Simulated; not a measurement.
What does this script print? It uses an electronic-structure code, Python API.

Script `bde.py`:
```python
"""X-H bond energies of CH4BBrO without relaxation."""

import dft as az

params = {
    "basis": "def2-SVP",
    "xc": "B3LYP",
}


def total_energy(molecule, charge=0, unpaired=0):
    calc = molecule.calculation().basis(gaussian=params["basis"]).functional(params["xc"])
    if charge:
        calc = calc.charge(charge)
    if unpaired:
        calc = calc.spin("collinear", total=unpaired)
    return calc.run(threads=1).report["free_energy_ev"]

GEOMETRY = """
O    -0.32470    1.40550    0.15500
C     0.51940    0.37050    0.15410
B    -0.30490   -1.00040    0.23110
Br   -1.42750   -1.54590   -1.23680
H    -0.67270    1.55710   -0.81390
H     1.17950    0.47950    1.04360
H     1.19220    0.38010   -0.75030
H    -0.06920   -1.70350    1.16140
"""

def without(molecule, index):
    rest = az.Crystal.molecule()
    for i, site in enumerate(molecule.cartesian_sites):
        if i != index:
            rest = rest.atom(site.symbol, site.position_ang)
    return rest

system = az.Crystal.molecule()
for line in GEOMETRY.strip().splitlines():
    symbol, *xyz = line.split()
    system = system.atom(symbol, [float(v) for v in xyz])

whole = total_energy(system, 0)
hydrogen = total_energy(az.Crystal.molecule().atom("H", (0, 0, 0)), 0, 1)
print(f"E(molecule) = {whole:.5f} eV, E(H) = {hydrogen:.5f} eV")
for index in [4, 6, 7]:
    radical = total_energy(without(system, index), 0, 1)
    print(f"H{index}: homolysis {(radical + hydrogen - whole):.3f} eV")
    anion = total_energy(without(system, index), -1)
    print(f"H{index}: loss of a proton {(anion - whole):.3f} eV")
```

```console
$ python bde.py
E(molecule) = -73861.17158 eV, E(H) = -13.63995 eV
H4: homolysis 4.200 eV
H4: loss of a proton 16.616 eV
H6: homolysis 4.075 eV
H6: loss of a proton 17.355 eV
H7: homolysis 4.536 eV
H7: loss of a proton 18.405 eV
```

Total energies depend on the basis set; only differences at equal settings carry meaning. The geometry is a force-field or estimated start, not a minimum of this method, and the basis set is short of its limit. All parts are taken at fixed geometry, without zero-point energy. b3lyp holds the VWN-RPA fit, as in Gaussian; the form of ORCA and Turbomole is b3lyp5. The spin-orbit lowering of heavy atoms is left out. Anions want diffuse functions, which this basis lacks. Run time: 31 s on 1 thread of Arm Neoverse V2 (shared host), peak memory 0.31 GiB.
